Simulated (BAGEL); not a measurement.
# HF/6-31G(d) (density fitting with qzvpp-jkfit, spherical functions) run of CH6NPSi (SMILES [H]/N=C\[SiH2]P)

Aim: the energy change on altering one bond length of CH6NPSi at HF/6-31G* (density fitting with qzvpp-jkfit, spherical functions), from 2 runs. 

The results are computed with BAGEL 1.2.2.

## Step 1: The structure to begin with

The species is CH6NPSi (10 atoms), meant as a singlet with charge 0. As SMILES, `[H]/N=C\[SiH2]P`. The coordinates come from a GFN2-xTB relaxation. This is one conformer, not always the lowest.

Bond lengths: N1–C2 1.256 Å, C2–Si3 1.915 Å, Si3–P4 2.240 Å, N1–H5 1.021 Å, C2–H6 1.089 Å, Si3–H7 1.463 Å, Si3–H8 1.469 Å, P4–H9 1.385 Å, P4–H10 1.386 Å. Some angles: N1–C2–Si3 128.0°, C2–Si3–P4 106.1°, N1–C2–H6 114.3°, Si3–C2–H6 117.7°, C2–N1–H5 115.4°, C2–Si3–H7 109.9°, C2–Si3–H8 107.7°, P4–Si3–H7 108.9°, P4–Si3–H8 113.6°, Si3–P4–H9 95.0°.

## Step 2: The energy at HF/6-31G(d) (density fitting with qzvpp-jkfit, spherical functions)

File input.json:

```json
{ "bagel" : [

{
  "title" : "molecule",
  "basis" : "6-31gs.json",
  "df_basis" : "qzvpp-jkfit",
  "angstrom" : "true",
  "geometry" : [
    { "atom" : "N", "xyz" : [   -0.919210,    1.985900,   -0.269080 ] },
    { "atom" : "C", "xyz" : [    0.223840,    1.469950,   -0.344060 ] },
    { "atom" : "Si", "xyz" : [    0.675430,   -0.389930,   -0.411910 ] },
    { "atom" : "P", "xyz" : [   -0.084190,   -1.281790,    1.497390 ] },
    { "atom" : "H", "xyz" : [   -1.697930,    1.325550,   -0.244980 ] },
    { "atom" : "H", "xyz" : [    1.040800,    2.189640,   -0.363240 ] },
    { "atom" : "H", "xyz" : [    2.128820,   -0.547270,   -0.462780 ] },
    { "atom" : "H", "xyz" : [    0.052300,   -0.957390,   -1.615630 ] },
    { "atom" : "H", "xyz" : [    0.003970,   -2.593820,    1.062070 ] },
    { "atom" : "H", "xyz" : [   -1.423830,   -1.200840,    1.152210 ] }
  ]
},
{ "title" : "hf" },
{ "title" : "print", "file" : "orbitals.molden", "orbitals" : "true" }

]}
```

The basis set 6-31G* is read from a file made from the Basis Set Exchange's data (not shown).

Launch:

```sh
$ BAGEL_NUM_THREADS=1 BAGEL input.json > input.out
```

Log:

```text
* using 1 threads per process

  ===============================================================
  ===============================================================

  *** Geometry ***

  { "atom" : "N", "xyz" : [     -1.737055,      3.752807,     -0.508488 ] },
  { "atom" : "C", "xyz" : [      0.422996,      2.777803,     -0.650179 ] },
  { "atom" : "Si", "xyz" : [      1.276378,     -0.736861,     -0.778397 ] },
  { "atom" : "P", "xyz" : [     -0.159096,     -2.422232,      2.829657 ] },
  { "atom" : "H", "xyz" : [     -3.208623,      2.504926,     -0.462945 ] },
  { "atom" : "H", "xyz" : [      1.966827,      4.137820,     -0.686424 ] },
  { "atom" : "H", "xyz" : [      4.022887,     -1.034190,     -0.874527 ] },
  { "atom" : "H", "xyz" : [      0.098833,     -1.809205,     -3.053098 ] },
  { "atom" : "H", "xyz" : [      0.007502,     -4.901609,      2.007021 ] },
  { "atom" : "H", "xyz" : [     -2.690649,     -2.269259,      2.177361 ] },

  Number of auxiliary basis functions:      516

  Since a DF basis is specified, we compute 2- and 3-index integrals:
    o Being stored without compression. Storage requirement is 0.024 GB

  Number of basis functions:       76
  Number of electrons      :       48

    * METHOD: MOLECULE                             0.46

  *** RHF ***

  === Nuclear Repulsion ===
   199.5020198791

      * DIIS with orbital gradients will be used.

  === RHF iteration (6-31gs.json) ===
      0       -725.22489652          0.01898167           0.11
      1       -725.34025213          0.01247092           0.10
      2       -725.40223445          0.00203405           0.10
      3       -725.40521192          0.00067936           0.10
      4       -725.40550650          0.00019397           0.10
      5       -725.40556780          0.00007486           0.10
      6       -725.40557533          0.00001937           0.10
      7       -725.40557578          0.00000529           0.10
      8       -725.40557582          0.00000148           0.10
      9       -725.40557583          0.00000050           0.10
     10       -725.40557583          0.00000024           0.10
     11       -725.40557583          0.00000007           0.10
     12       -725.40557583          0.00000004           0.10
     13       -725.40557583          0.00000001           0.10
     14       -725.40557583          0.00000001           0.10
    * SCF iteration converged.

    * Permanent dipole moment:
           (   -0.209277,     0.831545,     0.372517) a.u.

    * METHOD: HF                                   1.80

    * METHOD: PRINT                                0.02

  ===============================================================
```

Run time: 2.5 s. Hardware: 1 thread of Arm Neoverse N1, shared host; peak memory 0.12 GiB.

## Step 3: The distorted shape

File input.json:

```json
{ "bagel": [

{
  "title": "molecule",
  "basis": "6-31gs.json",
  "df_basis": "qzvpp-jkfit",
  "angstrom": true,
  "geometry": [
    { "atom": "N", "xyz": [   -1.054697,    2.543905,   -0.248724 ] },
    { "atom": "C", "xyz": [    0.088353,    2.027955,   -0.323704 ] },
    { "atom": "Si", "xyz": [    0.675430,   -0.389930,   -0.411910 ] },
    { "atom": "P", "xyz": [   -0.084190,   -1.281790,    1.497390 ] },
    { "atom": "H", "xyz": [   -1.833417,    1.883555,   -0.224624 ] },
    { "atom": "H", "xyz": [    0.905313,    2.747645,   -0.342884 ] },
    { "atom": "H", "xyz": [    2.128820,   -0.547270,   -0.462780 ] },
    { "atom": "H", "xyz": [    0.052300,   -0.957390,   -1.615630 ] },
    { "atom": "H", "xyz": [    0.003970,   -2.593820,    1.062070 ] },
    { "atom": "H", "xyz": [   -1.423830,   -1.200840,    1.152210 ] }
  ]
},
{ "title": "hf", "charge": 0 },
{ "title": "print", "file": "orbitals.molden", "orbitals": true }

]}
```

The basis set 6-31G* is read from a file made from the Basis Set Exchange's data (not shown).

Launch:

```sh
$ BAGEL_NUM_THREADS=1 BAGEL input.json > input.out
```

Log:

```text
* using 1 threads per process

  ===============================================================
  ===============================================================

  *** Geometry ***

  { "atom" : "N", "xyz" : [     -1.993088,      4.807284,     -0.470020 ] },
  { "atom" : "C", "xyz" : [      0.166963,      3.832280,     -0.611712 ] },
  { "atom" : "Si", "xyz" : [      1.276378,     -0.736861,     -0.778397 ] },
  { "atom" : "P", "xyz" : [     -0.159096,     -2.422232,      2.829657 ] },
  { "atom" : "H", "xyz" : [     -3.464656,      3.559403,     -0.424478 ] },
  { "atom" : "H", "xyz" : [      1.710794,      5.192297,     -0.647957 ] },
  { "atom" : "H", "xyz" : [      4.022887,     -1.034190,     -0.874527 ] },
  { "atom" : "H", "xyz" : [      0.098833,     -1.809205,     -3.053098 ] },
  { "atom" : "H", "xyz" : [      0.007502,     -4.901609,      2.007021 ] },
  { "atom" : "H", "xyz" : [     -2.690649,     -2.269259,      2.177361 ] },

  Number of auxiliary basis functions:      516

  Since a DF basis is specified, we compute 2- and 3-index integrals:
    o Being stored without compression. Storage requirement is 0.024 GB

  Number of basis functions:       76
  Number of electrons      :       48

    * METHOD: MOLECULE                             0.45

  *** RHF ***

  === Nuclear Repulsion ===
   185.3950771085

      * DIIS with orbital gradients will be used.

  === RHF iteration (6-31gs.json) ===
      0       -725.16310107          0.01912439           0.10
      1       -725.27170298          0.01315062           0.10
      2       -725.34689298          0.00227053           0.10
      3       -725.35050108          0.00083711           0.10
      4       -725.35097042          0.00025667           0.10
      5       -725.35108400          0.00009384           0.10
      6       -725.35109708          0.00002685           0.10
      7       -725.35109799          0.00000762           0.10
      8       -725.35109806          0.00000220           0.10
      9       -725.35109806          0.00000071           0.10
     10       -725.35109806          0.00000028           0.10
     11       -725.35109806          0.00000009           0.10
     12       -725.35109806          0.00000004           0.10
     13       -725.35109806          0.00000001           0.10
     14       -725.35109806          0.00000001           0.10
    * SCF iteration converged.

    * Permanent dipole moment:
           (   -0.229152,     1.070506,     0.346772) a.u.

    * METHOD: HF                                   1.77

    * METHOD: PRINT                                0.02

  ===============================================================
```

Run time: 2.4 s. Hardware: 1 thread of Arm Neoverse N1, shared host; peak memory 0.12 GiB.

## Step 4: What came out

At HF/6-31G* (density fitting with qzvpp-jkfit, spherical functions):

| quantity | value |
| --- | --- |
| first shape: total energy | -725.40558 Eh |
| first shape: dipole moment | 2.38 D |
| first shape: HOMO energy | -10.19 eV |
| first shape: LUMO energy | 2.90 eV |
| first shape: HOMO–LUMO gap | 13.09 eV |
| distorted shape: total energy | -725.35110 Eh |
| distorted shape: dipole moment | 2.92 D |
| distorted shape: HOMO energy | -9.19 eV |
| distorted shape: LUMO energy | 2.61 eV |
| distorted shape: HOMO–LUMO gap | 11.80 eV |
| energy change with the C2–Si3 bond stretched from 1.915 to 2.490 Å | 1.482 eV |

**Reading.** With the C2–Si3 bond stretched from 1.915 to 2.490 Å the energy rises by 1.48 eV (143 kJ/mol). The first shape isn't relaxed at this level, so the change isn't measured from a minimum.
